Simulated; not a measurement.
**CH8B2N2: geometry optimisation, by script**

Aim: a geometry optimisation, for CH8B2N2, run from a script. SMILES: CBNBN.

Program: an electronic-structure code, driven from Python. Level of theory: Hartree-Fock/def2-SVP. These are calculated values, not measurements.

## (1) The system

Bond lengths: C1–B2 1.560 Å, B2–N3 1.494 Å, N3–B4 1.576 Å, B4–N5 1.454 Å, C1–H6 1.137 Å, C1–H7 1.063 Å, C1–H8 1.146 Å, B2–H9 1.155 Å, N3–H10 1.068 Å, B4–H11 1.241 Å, N5–H12 1.023 Å, N5–H13 1.023 Å. Angles (14 of 18 angles, heavy atoms first): C1–B2–N3 118.8°, B2–N3–B4 110.7°, N3–B4–N5 122.8°, C1–B2–H9 121.8°, N3–B2–H9 119.3°, B2–C1–H6 109.8°, B2–C1–H7 112.7°, B2–C1–H8 106.4°, B2–N3–H10 110.9°, B4–N3–H10 105.2°, N3–B4–H11 114.0°, N5–B4–H11 123.2°, B4–N5–H12 109.4°, B4–N5–H13 103.8°.

No structure file is read: the coordinates are typed or built in the script.

## (2) The script

Input file opt.py:

```python
"""Relax the CH8B2N2 molecule."""

import itertools

import dft as az
from ase.data import atomic_numbers, covalent_radii
import numpy as np
import pandas as pd

params = {
    "basis_set": "def2-SVP",
    "functional": "hf",
}

geometry_ang = [
    ("C", [-2.0924, -0.7991, -0.2279]),
    ("B", [-0.7188, -0.3317, -0.801]),
    ("N", [0.5197, -0.5933, -0.0073]),
    ("B", [1.1625, 0.7591, 0.4848]),
    ("N", [2.4926, 1.191, 0.085]),
    ("H", [-2.3276, -0.2247, 0.7245]),
    ("H", [-2.1396, -1.8504, -0.0814]),
    ("H", [-2.8896, -0.4498, -0.9735]),
    ("H", [-0.6377, 0.2312, -1.8062]),
    ("H", [0.294, -1.1363, 0.8841]),
    ("H", [0.4215, 1.4327, 1.2179]),
    ("H", [2.942, 0.4485, -0.4556]),
    ("H", [2.9938, 1.2881, 0.9713]),
]
molecule = az.Crystal.molecule()
for symbol, xyz in geometry_ang:
    molecule = molecule.atom(symbol, xyz)

base = (
    molecule.calculation()
    .basis(gaussian=params["basis_set"])
    .functional(params["functional"])
)
symbols = [site.symbol for site in molecule.cartesian_sites]
start = np.array([site.position_ang for site in molecule.cartesian_sites], dtype=float)
def progress(event):
    if event["event"] == "relax_step":
        row = event["data"]
        print(f"step {row['step']:3d}  E = {row['lagrangian_ev']:.6f} eV  largest force component {row['allowed_force_max_ev_ang']:.4f} eV/A")


summary = base.relax(force_tolerance=0.01).session().plan().execute(on_event=progress).report
end = np.array(summary["positions_ang"])

for key in ("converged", "free_energy_ev", "reference_energy_ev", "n_frozen", "n_occupied", "n_virtual"):
    print(f"{key:22s} {summary[key]}")

# pairs closer than 1.2 times the sum of covalent radii, before or after
radius = [covalent_radii[atomic_numbers[s]] for s in symbols]
span = lambda where, i, j: np.linalg.norm(where[i] - where[j])
bonded = [(i, j) for i, j in itertools.combinations(range(len(symbols)), 2) if min(span(start, i, j), span(end, i, j)) < 1.2 * (radius[i] + radius[j])]
print("pair        before    after (A)")
for i, j in bonded:
    print(f"{symbols[i]}{i}-{symbols[j]}{j}".ljust(10), f"{span(start, i, j):8.4f} {span(end, i, j):8.4f}")

charges = summary["charge_distribution"]
table = pd.DataFrame({"atom": symbols, "mulliken": charges["mulliken_charges_e"], "lowdin": charges["lowdin_charges_e"]})
print(table.round(3).to_string())
print("dipole (e A):", np.round(charges["dipole_moment_e_ang"], 4) + 0.0)
with open("ch8b2n2_opt.xyz", "w") as handle:
    handle.write(f"{len(symbols)}\nrelaxed CH8B2N2\n")
    handle.writelines(f"{s:2s} {x:11.6f} {y:11.6f} {z:11.6f}\n" for s, (x, y, z) in zip(symbols, end))
```

## (3) What the engine is handed

The package turns the script's settings into the engine's input:

```yaml
crystal:
  periodic: [false, false, false]
  atoms:
    - { symbol: C, position_ang: [-2.0924, -0.7991, -0.2279] }
    - { symbol: B, position_ang: [-0.7188, -0.3317, -0.801] }
    - { symbol: "N", position_ang: [0.5197, -0.5933, -0.0073] }
    - { symbol: B, position_ang: [1.1625, 0.7591, 0.4848] }
    - { symbol: "N", position_ang: [2.4926, 1.191, 0.085] }
    - { symbol: H, position_ang: [-2.3276, -0.2247, 0.7245] }
    - { symbol: H, position_ang: [-2.1396, -1.8504, -0.0814] }
    - { symbol: H, position_ang: [-2.8896, -0.4498, -0.9735] }
    - { symbol: H, position_ang: [-0.6377, 0.2312, -1.8062] }
    - { symbol: H, position_ang: [0.294, -1.1363, 0.8841] }
    - { symbol: H, position_ang: [0.4215, 1.4327, 1.2179] }
    - { symbol: H, position_ang: [2.942, 0.4485, -0.4556] }
    - { symbol: H, position_ang: [2.9938, 1.2881, 0.9713] }
basis:
  gaussian:
    orbitals: def2-SVP
hamiltonian:
  xc: hf
relax:
  f_tol: 0.01
```

## (4) Running it

Started as:

```console
> python opt.py
```

The log of the run:

```text
step   1  E = -5461.410878 eV  largest force component 2.6959 eV/A
step   2  E = -5462.172779 eV  largest force component 2.1833 eV/A
step   3  E = -5462.475221 eV  largest force component 2.1909 eV/A
step   4  E = -5462.719039 eV  largest force component 1.4220 eV/A
step   5  E = -5462.930420 eV  largest force component 0.8064 eV/A
step   6  E = -5463.071367 eV  largest force component 0.7471 eV/A
step   7  E = -5463.206099 eV  largest force component 0.6599 eV/A
step   8  E = -5463.307471 eV  largest force component 0.5702 eV/A
step   9  E = -5463.392122 eV  largest force component 0.3606 eV/A
step  10  E = -5463.462254 eV  largest force component 0.2955 eV/A
step  11  E = -5463.505682 eV  largest force component 0.2141 eV/A
step  12  E = -5463.507375 eV  largest force component 0.4886 eV/A
step  13  E = -5463.509065 eV  largest force component 0.4536 eV/A
step  14  E = -5463.526997 eV  largest force component 0.1183 eV/A
step  15  E = -5463.529336 eV  largest force component 0.0622 eV/A
step  16  E = -5463.529976 eV  largest force component 0.0723 eV/A
step  17  E = -5463.530916 eV  largest force component 0.0107 eV/A
step  18  E = -5463.530976 eV  largest force component 0.0015 eV/A
converged              True
free_energy_ev         -5463.530975809571
reference_energy_ev    -5463.530975809571
n_frozen               0
n_occupied             [19, 19]
n_virtual              [91, 91]
pair        before    after (A)
C0-B1        1.5600   1.5850
C0-H5        1.1368   1.0929
C0-H6        1.0625   1.0949
C0-H7        1.1461   1.0948
B1-N2        1.4941   1.4106
B1-H8        1.1549   1.2079
N2-B3        1.5762   1.4472
N2-H9        1.0679   1.0013
B3-N4        1.4545   1.3989
B3-H10       1.2411   1.2049
N4-H11       1.0225   0.9980
N4-H12       1.0228   0.9969
   atom  mulliken  lowdin
0     C    -0.207   0.015
1     B     0.226  -0.240
2     N    -0.252   0.311
3     B     0.197  -0.356
4     N    -0.253   0.261
5     H     0.021   0.006
6     H     0.041   0.023
7     H     0.041   0.023
8     H    -0.129  -0.041
9     H     0.145   0.027
10    H    -0.104  -0.049
11    H     0.136   0.008
12    H     0.137   0.013
dipole (e A): [ 0.1051  0.0416 -0.02  ]
```

Run time: 46 s. Hardware: 1 thread of Arm Neoverse V2, shared host; peak memory 0.33 GiB.

ch8b2n2_opt.xyz, as written:

```xyz
13
relaxed CH8B2N2
C    -2.052656   -0.941688   -0.526113
B    -0.592794   -0.326444   -0.477464
N     0.011932    0.114123    0.718397
B     1.320495    0.692424    0.936746
N     2.245649    0.922254   -0.087008
H    -2.552783   -0.986604    0.444606
H    -2.017932   -1.955095   -0.939124
H    -2.681753   -0.360006   -1.207563
H     0.030755   -0.230710   -1.507485
H    -0.537805    0.015838    1.549509
H     1.626340    0.991352    2.063239
H     2.080191    0.708020   -1.047554
H     3.140760    1.321835    0.094515
```

## (5) Size and end state of the run

From the engine's report, whether the script printed it or not:

```csv
item,value
SCF cycles in all,151
orbitals,110
total energy (eV),-5463.53098
```

## (6) The relaxation, step by step

Relaxation path:

```
step  E - E(step 1) (eV)  largest force component (eV/Å)
   1              0.0000                          2.6959
   2             -0.7619                          2.1833
   3             -1.0643                          2.1909
   4             -1.3082                          1.4220
   5             -1.5195                          0.8064
   6             -1.6605                          0.7471
   7             -1.7952                          0.6599
   8             -1.8966                          0.5702
   9             -1.9812                          0.3606
  10             -2.0514                          0.2955
  11             -2.0948                          0.2141
  12             -2.0965                          0.4886
  13             -2.0982                          0.4536
  14             -2.1161                          0.1183
  15             -2.1185                          0.0622
  16             -2.1191                          0.0723
  17             -2.1200                          0.0107
  18             -2.1201                          0.0015
```

Step 1 is the start.

Before: Bond lengths: C1–B2 1.560 Å, B2–N3 1.494 Å, N3–B4 1.576 Å, B4–N5 1.454 Å, C1–H6 1.137 Å, C1–H7 1.063 Å, C1–H8 1.146 Å, B2–H9 1.155 Å, N3–H10 1.068 Å, B4–H11 1.241 Å, N5–H12 1.023 Å, N5–H13 1.023 Å. Angles (14 of 18 angles, heavy atoms first): C1–B2–N3 118.8°, B2–N3–B4 110.7°, N3–B4–N5 122.8°, C1–B2–H9 121.8°, N3–B2–H9 119.3°, B2–C1–H6 109.8°, B2–C1–H7 112.7°, B2–C1–H8 106.4°, B2–N3–H10 110.9°, B4–N3–H10 105.2°, N3–B4–H11 114.0°, N5–B4–H11 123.2°, B4–N5–H12 109.4°, B4–N5–H13 103.8°.

After: Bond lengths: C1–B2 1.585 Å, B2–N3 1.411 Å, N3–B4 1.447 Å, B4–N5 1.399 Å, C1–H6 1.093 Å, C1–H7 1.095 Å, C1–H8 1.095 Å, B2–H9 1.208 Å, N3–H10 1.001 Å, B4–H11 1.205 Å, N5–H12 0.998 Å, N5–H13 0.997 Å. Angles (14 of 18 angles, heavy atoms first): C1–B2–N3 122.8°, B2–N3–B4 129.8°, N3–B4–N5 123.6°, C1–B2–H9 118.7°, N3–B2–H9 118.5°, B2–C1–H6 114.2°, B2–C1–H7 110.0°, B2–C1–H8 110.0°, B2–N3–H10 116.0°, B4–N3–H10 114.2°, N3–B4–H11 118.0°, N5–B4–H11 118.4°, B4–N5–H12 124.0°, B4–N5–H13 121.8°.

## (7) Outcome

| quantity | value |
| --- | --- |
| total energy | -5463.5310 eV |
| dipole moment | 0.55 D |
| moves of the relaxation | 17 |
| energy gained | 2.120 eV |
| last largest force component | 0.0015 eV/Å |

In words: The relaxation took 17 moves; the largest shift is 1.569 Å, of atom 10 (H). So large a move can change the bonding: the results belong to the relaxed structure. What to keep in mind:
- The end point is the stationary point reached from this start; no frequency run checks that it is a minimum, and the basis set is modest.
- The Löwdin charges here are taken after orthogonalising the functions within each atom; they differ from plain Löwdin charges, and their signs can be unphysical.
